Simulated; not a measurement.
# GeSb3Te: one candidate of a structure search, part 3 of 3

Aim: relax a trial structure of GeSb3Te and see where it ends.

DFT PBE, scalar-relativistic, plane waves, PAW.

## 4. Relaxation on the finer mesh

The end of the coarse run is made exact in the group found at a tolerance of 0.06 Å and reduced to its primitive cell.

input.yaml

```yaml
crystal:
  lattice:
    - [3.2966582127, 1.9033265065, 4.3617735576]
    - [-3.2966582127, 1.9033265065, 4.3617735576]
    - [0.0, -3.8066530131, 4.3617735576]
  atoms:
    - { symbol: Ge, position: [0.5, 0.5, 0.5] }
    - { symbol: Sb, position: [0.5, 0.5, 0.0] }
    - { symbol: Sb, position: [0.0, 0.5, 0.5] }
    - { symbol: Sb, position: [0.5, 0.0, 0.5] }
    - { symbol: Te, position: [0.0, 0.0, 0.0] }
basis:
  ecutwfc: 420
kpoints:
  mp_grid: { grid: [6, 6, 6] }
hamiltonian:
  xc: pbe
scf:
  occupations: { method: gaussian, width: 0.1 }
output:
  forces: true
  stress: true
  eigenvalues: true
relax:
  adjacent_minimum: "off"
  f_tol: 0.01
  max_steps: 80
  cell: { stress_tol: 0.05 }
```

Command:

```console
$ dft run input.yaml --threads 1 --pin off --max-ram 2560MiB --backend cpu --events-out ev --progress --plain --runs-dir out
```

What it wrote:

```text
Warning: RAYON_NUM_THREADS=1 ignored (pool sized by the plan → 1); use --threads N
Engine: dft, x86_64-unknown-linux-gnu
Pseudopotentials: kind: paw
Pseudopotential: Ge, paw, valence charge 14, recommended cutoff 420 eV (normal), Ge.paw
Pseudopotential: Sb, paw, valence charge 15, recommended cutoff 420 eV (normal), Sb.paw
Pseudopotential: Te, paw, valence charge 16, recommended cutoff 420 eV (normal), Te.paw
Functional definition: PBE
  parameter kappa = 0.804
  parameter beta = 0.06672455060314922
  exchange = pbe_x(kappa = kappa, mu = beta*pi^2/3)
  correlation = pbe_c(beta = beta)
Crystal: 5 atoms, lattice volume = 164.211 Å³
Basis set: ecut = 420 eV, 3201 PW (Γ), exchange–correlation on 80×80×80 points (8 copies of the dense FFT grid, shifted against one another)
Bands: 45, of which v1, the nominal top of the filled ones, is band 38 counted from 1 (37 counted from 0)
Symmetry: 12 space group operations
Space group: R-3m (ITA 166), of the structure as read, at distance tolerance 5.5e-5 Å
k-points: 32 of 216
Non-local potential: Ge, projectors of the file, l = 0: 2, l = 1: 2, l = 2: 3, l = 3: 1
Non-local potential: Sb, projectors of the file, l = 0: 2, l = 1: 2, l = 2: 2, l = 3: 2
Non-local potential: Te, projectors of the file, l = 0: 2, l = 1: 2, l = 2: 2, l = 3: 2
PAW form: soft (Blöchl's): semilocal exchange-correlation on the pseudo side does not see the compensation charge
PAW one-centre angular grid: Ge, 590 points (default); XC on 64 Gauss nodes
PAW one-centre angular grid: Sb, 590 points (default); XC on 64 Gauss nodes
PAW one-centre angular grid: Te, 590 points (default); XC on 64 Gauss nodes
Initial density: superposition of atomic densities (neutral atoms: chi_scale 0, normalization atom), corrected by the library's trained network
Initial wavefunctions: pseudopotential atomic-orbital guess
Functional: x = pbe(κ = 0.804, μ = 0.2195149727645171), c = pbe(β = 0.06672455060314922)
SCF iter   1: F=—  HF=-30726.793215 eV  |F-HF|=—  |Δ(HF+E_count)|=         —  Δρ=1.70e-3  dr2=6.67e-3  ethr=1.77e-3  ⟨swp⟩=8.9  Hψ=6011  notcnv=0
preconditioner: auto → LDOS  [metal: Δε(μ)=0.065 eV  Ē_g=7.589 eV  σ=0.100 eV  W_gap=0.35  n_scr=44 (ndim 8)  ℏωp=14.5 eV  f_vac=0.082  D(μ)=1.99/eV (n_scr^D=14)  β→1.0]
SCF iter   2: F=—  HF=-30726.791743 eV  |F-HF|=—  |Δ(HF+E_count)|=   1.47e-3  Δρ=1.14e-3  dr2=1.99e-3  ethr=8.90e-6  ⟨swp⟩=2.0  Hψ=2892  notcnv=0  defer=2
SCF iter   3: F=—  HF=-30726.790819 eV  |F-HF|=—  |Δ(HF+E_count)|=   9.24e-4  Δρ=1.37e-4  dr2=2.26e-5  ethr=2.65e-6  ⟨swp⟩=2.0  Hψ=2421  notcnv=0  defer=2
SCF iter   4: F=—  HF=-30726.790829 eV  |F-HF|=—  |Δ(HF+E_count)|=   1.04e-5  Δρ=5.13e-5  dr2=3.29e-6  ethr=3.01e-8  ⟨swp⟩=2.0  Hψ=2462  notcnv=0  defer=2
SCF iter   5: F=—  HF=-30726.790829 eV  |F-HF|=—  |Δ(HF+E_count)|=   3.21e-7  Δρ=2.10e-5  dr2=1.19e-6  ethr=4.38e-9  ⟨swp⟩=2.0  Hψ=1944  notcnv=0  defer=2
SCF iter   6: F=-30726.790829 eV  HF=-30726.790829 eV  |F-HF|=4.13e-8  |Δ(HF+E_count)|=   4.47e-7  Δρ=5.80e-6  dr2=5.42e-8  ethr=1.33e-10  ⟨swp⟩=9.2  Hψ=6959  notcnv=0
SCF 1 converged in 6 iterations: F = -30726.790829 eV  dr2 = 5.42e-8
relax step   1: F+E_penalty+E_count = -30726.79082895 eV  Δ(F+E_penalty+E_count) = +0.000e0 eV  max|allowed force component| = 1.616e-28 eV/Å  Δτ_max = 0.0000 Å  P = -1.071 GPa  Ω = 164.211 Å³  (6 SCF iters, dr2 threshold 1.00e-7 eV, accepted)
Crystal: 5 atoms, lattice volume = 159.590 Å³
Basis set: ecut = 420 eV, 3117 PW (Γ), exchange–correlation on 80×80×80 points (8 copies of the dense FFT grid, shifted against one another)
Initial density: handed on by an earlier stage of this run
Initial wavefunctions: those handed on with the density
iter 1 solved again at ethr=3.38e-6 eV; its pass at ethr=3.10e-3 eV (dr2=2.53e-3 eV) is discarded
SCF iter   1: F=—  HF=-30726.811340 eV  |F-HF|=—  |Δ(HF+E_count)|=         —  Δρ=6.85e-4  dr2=2.49e-3  ethr=3.38e-6  ⟨swp⟩=2.6  Hψ=7947  notcnv=0
preconditioner: auto → LDOS  [metal: Δε(μ)=0.054 eV  Ē_g=7.748 eV  σ=0.100 eV  W_gap=0.28  n_scr=32 (ndim 8)  ℏωp=14.7 eV  f_vac=0.076  D(μ)=2.02/eV (n_scr^D=14)  β→1.0]
SCF iter   2: F=—  HF=-30726.810838 eV  |F-HF|=—  |Δ(HF+E_count)|=   5.01e-4  Δρ=3.15e-4  dr2=2.33e-4  ethr=3.32e-6  ⟨swp⟩=2.0  Hψ=1832  notcnv=0
SCF iter   3: F=—  HF=-30726.810777 eV  |F-HF|=—  |Δ(HF+E_count)|=   6.19e-5  Δρ=7.75e-5  dr2=2.15e-5  ethr=3.10e-7  ⟨swp⟩=2.2  Hψ=2161  notcnv=0
SCF iter   4: F=—  HF=-30726.810772 eV  |F-HF|=—  |Δ(HF+E_count)|=   4.11e-6  Δρ=3.69e-5  dr2=3.47e-6  ethr=2.87e-8  ⟨swp⟩=2.0  Hψ=1997  notcnv=0
SCF iter   5: F=-30726.810770 eV  HF=-30726.810770 eV  |F-HF|=2.19e-8  |Δ(HF+E_count)|=   2.03e-6  Δρ=6.12e-6  dr2=5.19e-8  ethr=6.67e-10  ⟨swp⟩=5.5  Hψ=6711  notcnv=0
SCF 2 converged in 5 iterations: F = -30726.810770 eV  dr2 = 5.19e-8
relax step   2: F+E_penalty+E_count = -30726.81077044 eV  Δ(F+E_penalty+E_count) = -1.994e-2 eV  max|allowed force component| = 3.366e-28 eV/Å  Δτ_max = 0.0000 Å  P = +0.557 GPa  Ω = 159.590 Å³  energy of the carried Pulay correction = +8.111e-4 eV  (5 SCF iters, dr2 threshold 5.00e-7 eV, accepted)
Crystal: 5 atoms, lattice volume = 161.309 Å³
iter 1 solved again at ethr=4.36e-7 eV; its pass at ethr=3.10e-3 eV (dr2=3.27e-4 eV) is discarded
SCF iter   1: F=—  HF=-30726.813865 eV  |F-HF|=—  |Δ(HF+E_count)|=         —  Δρ=2.27e-4  dr2=3.24e-4  ethr=4.36e-7  ⟨swp⟩=2.1  Hψ=7761  notcnv=0
preconditioner: auto → LDOS  [metal: Δε(μ)=0.060 eV  Ē_g=7.695 eV  σ=0.100 eV  W_gap=0.31  n_scr=32 (ndim 8)  ℏωp=14.6 eV  f_vac=0.082  D(μ)=1.98/eV (n_scr^D=14)  β→1.0]
SCF iter   2: F=—  HF=-30726.813793 eV  |F-HF|=—  |Δ(HF+E_count)|=   7.27e-5  Δρ=1.35e-4  dr2=8.24e-5  ethr=4.32e-7  ⟨swp⟩=2.0  Hψ=1821  notcnv=0
SCF iter   3: F=—  HF=-30726.813773 eV  |F-HF|=—  |Δ(HF+E_count)|=   1.99e-5  Δρ=3.57e-5  dr2=4.49e-6  ethr=1.10e-7  ⟨swp⟩=2.0  Hψ=1997  notcnv=0
SCF iter   4: F=-30726.813771 eV  HF=-30726.813772 eV  |F-HF|=6.69e-7  |Δ(HF+E_count)|=   1.14e-6  Δρ=1.44e-5  dr2=3.88e-7  ethr=6.67e-10  ⟨swp⟩=5.5  Hψ=6779  notcnv=0
SCF 3 converged in 4 iterations: F = -30726.813771 eV  dr2 = 3.88e-7
relax step   3: F+E_penalty+E_count = -30726.81377084 eV  Δ(F+E_penalty+E_count) = -3.000e-3 eV  max|allowed force component| = 3.200e-29 eV/Å  Δτ_max = 0.0000 Å  P = -0.004 GPa  Ω = 161.309 Å³  energy of the carried Pulay correction = +5.112e-4 eV  (4 SCF iters, dr2 threshold 5.00e-7 eV, accepted)
Crystal: 5 atoms, lattice volume = 161.355 Å³
iter 1 solved again at ethr=3.94e-9 eV; its pass at ethr=3.10e-3 eV (dr2=2.95e-6 eV) is discarded
SCF iter   1: F=—  HF=-30726.813836 eV  |F-HF|=—  |Δ(HF+E_count)|=         —  Δρ=3.39e-5  dr2=3.96e-6  ethr=3.94e-9  ⟨swp⟩=3.0  Hψ=7664  notcnv=0
preconditioner: auto → LDOS  [metal: Δε(μ)=0.060 eV  Ē_g=7.696 eV  σ=0.100 eV  W_gap=0.31  n_scr=32 (ndim 8)  ℏωp=14.6 eV  f_vac=0.081  D(μ)=1.99/eV (n_scr^D=14)  β→1.0]
SCF iter   2: F=—  HF=-30726.813812 eV  |F-HF|=—  |Δ(HF+E_count)|=   2.40e-5  Δρ=1.95e-5  dr2=9.65e-7  ethr=3.94e-9  ⟨swp⟩=2.0  Hψ=2514  notcnv=0
SCF iter   3: F=—  HF=-30726.813812 eV  |F-HF|=—  |Δ(HF+E_count)|=   4.60e-7  Δρ=3.56e-6  dr2=1.61e-8  ethr=1.29e-9  ⟨swp⟩=2.0  Hψ=1997  notcnv=0
SCF iter   4: F=-30726.813812 eV  HF=-30726.813812 eV  |F-HF|=8.11e-9  |Δ(HF+E_count)|=   6.49e-9  Δρ=1.66e-6  dr2=7.56e-9  ethr=1.09e-11  ⟨swp⟩=5.7  Hψ=5580  notcnv=0
SCF 4 converged in 4 iterations: F = -30726.813812 eV  dr2 = 7.56e-9
relax step   4: F+E_penalty+E_count = -30726.81381157 eV  Δ(F+E_penalty+E_count) = -4.073e-5 eV  max|allowed force component| = 4.210e-29 eV/Å  Δτ_max = 0.0000 Å  P = +0.004 GPa  Ω = 161.355 Å³  energy of the carried Pulay correction = +5.043e-4 eV  (4 SCF iters, dr2 threshold 8.18e-9 eV, accepted)
Initial wavefunctions: pseudopotential atomic-orbital guess (no wavefunctions were taken with the density)
iter 1 solved again at ethr=4.77e-7 eV; its pass at ethr=3.10e-3 eV (dr2=3.58e-4 eV) is discarded
SCF iter   1: F=—  HF=-30726.812604 eV  |F-HF|=—  |Δ(HF+E_count)|=         —  Δρ=1.29e-4  dr2=6.48e-7  ethr=4.77e-7  ⟨swp⟩=3.5  Hψ=9749  notcnv=0
SCF iter   2: F=—  HF=-30726.813289 eV  |F-HF|=—  |Δ(HF+E_count)|=   6.86e-4  Δρ=3.85e-6  dr2=3.81e-8  ethr=8.64e-10  ⟨swp⟩=2.6  Hψ=2927  notcnv=0
SCF iter   3: F=—  HF=-30726.813289 eV  |F-HF|=—  |Δ(HF+E_count)|=   1.93e-9  Δρ=1.81e-6  dr2=7.17e-9  ethr=5.08e-11  ⟨swp⟩=2.0  Hψ=2643  notcnv=0
SCF iter   4: F=—  HF=-30726.813289 eV  |F-HF|=—  |Δ(HF+E_count)|=   2.84e-9  Δρ=4.28e-7  dr2=4.97e-10  ethr=9.56e-12  ⟨swp⟩=2.0  Hψ=2637  notcnv=0
SCF iter   5: F=—  HF=-30726.813289 eV  |F-HF|=—  |Δ(HF+E_count)|=  1.60e-10  Δρ=2.19e-7  dr2=1.47e-10  ethr=1.00e-12  ⟨swp⟩=7.9  Hψ=6615  notcnv=0
SCF iter   6: F=-30726.813289 eV  HF=-30726.813289 eV  |F-HF|=0.00e0  |Δ(HF+E_count)|=  6.18e-11  Δρ=3.35e-8  dr2=2.95e-12  ethr=1.00e-12  ⟨swp⟩=5.0  Hψ=4716  notcnv=0
SCF 5 converged in 6 iterations: F = -30726.813289 eV  dr2 = 2.95e-12
relax step   5: F+E_penalty+E_count = -30726.81328946 eV  Δ(F+E_penalty+E_count) = +5.221e-4 eV  max|allowed force component| = 5.727e-29 eV/Å  Δτ_max = 0.0000 Å  P = +0.005 GPa  Ω = 161.355 Å³  stress off target by 1.77e-2 GPa  SCF on the basis re-selected at this cell (its energy is not comparable with the rows above)  (6 SCF iters)
basis re-selected at this cell: Δ(F+E_penalty+E_count) = +5.221e-4 eV, ΔP = +0.001 GPa vs the last step (what re-selecting the basis moved, of the pressure what is left beyond the Pulay correction that the steps carried, after the strain that the cell walked since its last selection, with what the two solves' SCF thresholds leave and, on support functions, any second-order correction that the steps lacked; it is no measure of the basis error at this ecutwfc). This SCF's stress stands 1.77e-2 GPa from its target on what of the cell is left free (relax.cell.stress_tol is 5.00e-2 GPa) and its largest allowed force component is 5.73e-29 eV/Å (relax.f_tol is 1.00e-2 eV/Å): within both
SCF converged after 6 iterations
Free energy (F): -30726.813289 eV
Harris-Foulkes:  -30726.813289 eV  (|F-HF|=0.00e0)
Internal energy: -30726.803350 eV  (E = F + TS)
E sigma→0 (E₀):  -30726.808320 eV
Entropy (-TS):   -0.009939 eV (-1.988 meV/atom)
Fermi energy:    7.948120 eV
--- Per-component energies (eV) ---
  E_band       = -1017.812950
  E_kinetic    = 908.131866
  E_local      = -9357.630871  (includes V_loc(G=0)·N_el)
  E_nonlocal   = 1190.056279
  E_hartree    = 4431.330129
  E_xc         = -613.356259
  E_vxc        = -454.732930  (∫ρ·V_xc dr)
  E_paw        = -20402.782672  (= ΣΔE_a)
  E_vpaw       = -2166.297702  (= ΣTr[D̂ρ^β])
  E_aug_tail   = 0.000119  (compensation charges beyond the density's cutoff)
  E_ewald      = -6882.551941
  E_smearing   = -0.009939  (= −TS)
  E_closure    = -0.000000  (closes the sum)
  Σ components = -30726.813289   (vs F -30726.813289, Δ=0.00e0)
--- Forces (eV/Å), atoms counted from 1 ---
  atom   1  Ge    -0.00000000     0.00000000     0.00000000
  atom   2  Sb    -0.00000000     0.00000000     0.00000000
  atom   3  Sb    -0.00000000    -0.00000000     0.00000000
  atom   4  Sb     0.00000000     0.00000000     0.00000000
  atom   5  Te     0.00000000     0.00000000    -0.00000000
  max |Σ_I F_I| component: 1.34e-28 eV/Å
--- Stress (GPa, compression-positive) ---
       -0.001419      -0.000000       0.000000
       -0.000000      -0.001419      -0.000000
        0.000000      -0.000000       0.017730
  P = ⅓ Tr σ = 0.0050 GPa (0.050 kbar)
--- Band table (eV; the first three rows and the last of 32) ---
  k-point 0: bands = ["-28.8393", "-28.8393", "-28.6495", "-28.6495", "-28.5893", "-21.2665", "-21.2618", "-21.2618", "-21.2024", "-21.2024", "-21.1788", "-21.1690", "-21.1690", "-21.1620", "-21.1576", "-21.1467", "-21.1358", "-21.1358", "-21.1074", "-21.1074", "-16.7156", "-16.7151", "-16.7151", "-16.6923", "-16.6923", "-4.5176", "-1.8506", "0.0255", "0.0255", "2.0835", "2.1284", "2.9708", "2.9708", "5.4367", "5.6633", "5.6633", "7.0255", "9.6307", "9.6307", "10.4794", "10.9394", "11.4295", "11.4295", "13.0097", "13.0097"]
  k-point 1: bands = ["-28.8393", "-28.8392", "-28.6495", "-28.6495", "-28.5893", "-21.2632", "-21.2595", "-21.2548", "-21.2052", "-21.2026", "-21.1764", "-21.1686", "-21.1677", "-21.1621", "-21.1599", "-21.1492", "-21.1382", "-21.1362", "-21.1122", "-21.1084", "-16.7159", "-16.7155", "-16.7152", "-16.6923", "-16.6923", "-4.3840", "-2.0220", "-0.4881", "-0.0542", "1.7147", "2.7518", "3.2720", "3.6666", "5.5090", "5.5788", "6.0504", "6.9311", "8.8203", "9.1781", "10.1502", "11.2689", "11.8471", "11.8550", "12.0148", "12.6460"]
  k-point 2: bands = ["-28.8392", "-28.8392", "-28.6495", "-28.6495", "-28.5893", "-21.2612", "-21.2477", "-21.2364", "-21.2132", "-21.2032", "-21.1772", "-21.1724", "-21.1653", "-21.1641", "-21.1536", "-21.1536", "-21.1447", "-21.1370", "-21.1244", "-21.1099", "-16.7169", "-16.7157", "-16.7153", "-16.6924", "-16.6924", "-3.9893", "-2.6023", "-0.9870", "-0.1912", "1.3737", "3.3189", "4.0269", "5.2566", "5.3572", "5.8275", "6.5421", "7.3133", "7.5405", "7.8916", "9.9606", "10.4097", "11.0719", "11.8594", "12.1439", "12.8713"]
  k-point 31: bands = ["-28.8393", "-28.8393", "-28.6495", "-28.6495", "-28.5893", "-21.2656", "-21.2615", "-21.2615", "-21.2019", "-21.2019", "-21.1763", "-21.1687", "-21.1687", "-21.1613", "-21.1578", "-21.1470", "-21.1349", "-21.1349", "-21.1077", "-21.1077", "-16.7183", "-16.7183", "-16.7175", "-16.6929", "-16.6929", "-3.9808", "-1.4206", "-1.3600", "-0.2973", "-0.2973", "3.0549", "3.0549", "3.6254", "6.6211", "8.0264", "8.0264", "8.8463", "8.8463", "8.8776", "9.8775", "9.8775", "10.1629", "10.7135", "13.0798", "13.0798"]
--- Relaxed structure (4 steps of the walk, 4 accepted, 1 SCFs on fresh bases) ---
  F+E_penalty+E_count = -30726.81328946 eV   max|allowed force component| = 5.727e-29 eV/Å   (the final SCF, on the basis selected at the relaxed cell)
  cell:  # Å, volume = 161.3549 Å³
    - [3.2539945176323704, 1.8786946106798064, 4.399041132172013]
    - [-3.2539945176323704, 1.8786946106798064, 4.399041132172013]
    - [-7.098140009173049e-19, -3.7573892214100395, 4.399041132150478]
  atoms:
    - { symbol: Ge, position: [0.5, 0.5, 0.5000000000000001] }
    - { symbol: Sb, position: [0.5, 0.5, 0.0] }
    - { symbol: Sb, position: [0.0, 0.5, 0.5] }
    - { symbol: Sb, position: [0.5, 0.0, 0.5] }
    - { symbol: Te, position: [-8.44493318212117e-34, -7.111603009851582e-34, -7.648621514871011e-34] }
```

It took 66 s on 1 thread of Intel Xeon at 2.70GHz, shared host; peak memory 0.57 GiB.

The steps of the relaxation:

| step | E - E(step 1) (eV/cell) | largest force component (eV/Å) | pressure (GPa) | volume (Å³) |
| --- | --- | --- | --- | --- |
| 1 | 0.0000 | 0.0000 | -1.07 | 164.21 |
| 2 | -0.0199 | 0.0000 | 0.56 | 159.59 |
| 3 | -0.0229 | 0.0000 | 0.00 | 161.31 |
| 4 | -0.0230 | 0.0000 | 0.00 | 161.35 |
| 5 | -0.0225 | 0.0000 | 0.00 | 161.35 |

Step 1 is the start. Step 5 repeats the geometry before it on a plane-wave basis chosen anew for that cell, so its energy need not be comparable with the rows above.

Lengths and angles in the start's conventional setting:

|  | before | after | change |
| --- | --- | --- | --- |
| a (Å) | 6.593 | 6.508 | -1.3 % |
| b (Å) | 6.593 | 6.508 | -1.3 % |
| c (Å) | 13.085 | 13.197 | +0.9 % |
| volume (Å³/atom) | 32.84 | 32.27 | -1.7 % |
| shortest distance (Å) | 2.895 | 2.893 | -0.1 % |
| space group (0.01 Å) | R-3m | R-3m | same |

The run keeps the 12 symmetry operations of the start, so it could not have lowered the symmetry.

## 5. Changing settings: mp_grid.shift [0.5, 0.5, 0.5]

input.yaml

```yaml
crystal:
  lattice:
    - [3.2539945176, 1.8786946107, 4.3990411322]
    - [-3.2539945176, 1.8786946107, 4.3990411322]
    - [0.0, -3.7573892214, 4.3990411322]
  atoms:
    - { symbol: Ge, position: [0.5, 0.5, 0.5] }
    - { symbol: Sb, position: [0.5, 0.5, 0.0] }
    - { symbol: Sb, position: [0.0, 0.5, 0.5] }
    - { symbol: Sb, position: [0.5, 0.0, 0.5] }
    - { symbol: Te, position: [0.0, 0.0, 0.0] }
basis:
  ecutwfc: 420
kpoints:
  mp_grid: { grid: [6, 6, 6], shift: [0.5, 0.5, 0.5] }
hamiltonian:
  xc: pbe
scf:
  occupations: { method: gaussian, width: 0.1 }
output:
  forces: true
  eigenvalues: true
  stress: true
```

Command:

```console
$ dft run input.yaml --threads 1 --pin off --max-ram 2560MiB --backend cpu --events-out ev --progress --plain --runs-dir out
```

What it wrote, shortened:

```text
Warning: RAYON_NUM_THREADS=1 ignored (pool sized by the plan → 1); use --threads N
[...]
[... 5 set-up lines as earlier in the session ...]
[...]
Crystal: 5 atoms, lattice volume = 161.355 Å³
[...]
  atom   2  Sb     0.00000000    -0.00000000    -0.00000000
  atom   3  Sb     0.00000000     0.00000000    -0.00000000
  atom   4  Sb    -0.00000000    -0.00000000     0.00000000
  atom   5  Te     0.00000000     0.00000000     0.00000000
[...]
--- Stress (GPa, compression-positive) ---
       -0.007675      -0.000000      -0.000000
       -0.000000      -0.007675      -0.000000
       -0.000000      -0.000000       0.011240
  P = ⅓ Tr σ = -0.0014 GPa (-0.014 kbar)
--- Band table (eV; the first three rows and the last of 28) ---
[...]
```

Run time: 18 s. Hardware: 1 thread of Intel Xeon at 2.70GHz, shared host; peak memory 0.53 GiB.

| run | ending | energy change | pressure (GPa) | gap (eV) | force (eV/Å) | cycles | time |
| --- | --- | --- | --- | --- | --- | --- | --- |
| step 4 | converged | 0 | 0.0 | 0.00 | 0.00 | - | 66 s |
| variant | converged | +20.1 meV/atom | 0.0 | 0.00 | 0.00 | 7 | 18 s |

Changing the k-point mesh moves the energy by +20.1 meV/atom. The energy is not variational in the mesh, so the sign tells nothing.

## 6. What came out

What follows sums up all 3 parts. Changes of volume or cell count from the first structure of part 1.

| quantity | value |
| --- | --- |
| symmetry at the end (tolerance 0.05 Å) | space group R-3m (No. 166) |
| conventional cell | a = 6.508 Å, b = 6.508 Å, c = 13.197 Å, α = 90.00°, β = 90.00°, γ = 120.00° |
| volume | 32.27 Å³/atom |
| energy over the elements | +0.32 eV/atom |
| gap on the mesh | none (metal) |

The space group R-3m (No. 166) is kept, and the volume per atom shrinks by 3.5 % from the first guess. With a positive formation energy it can't be a ground state. No finished test with a distortion of lower symmetry is shown, so the end may be a saddle point. Spin-orbit coupling is left out for Sb, Te.
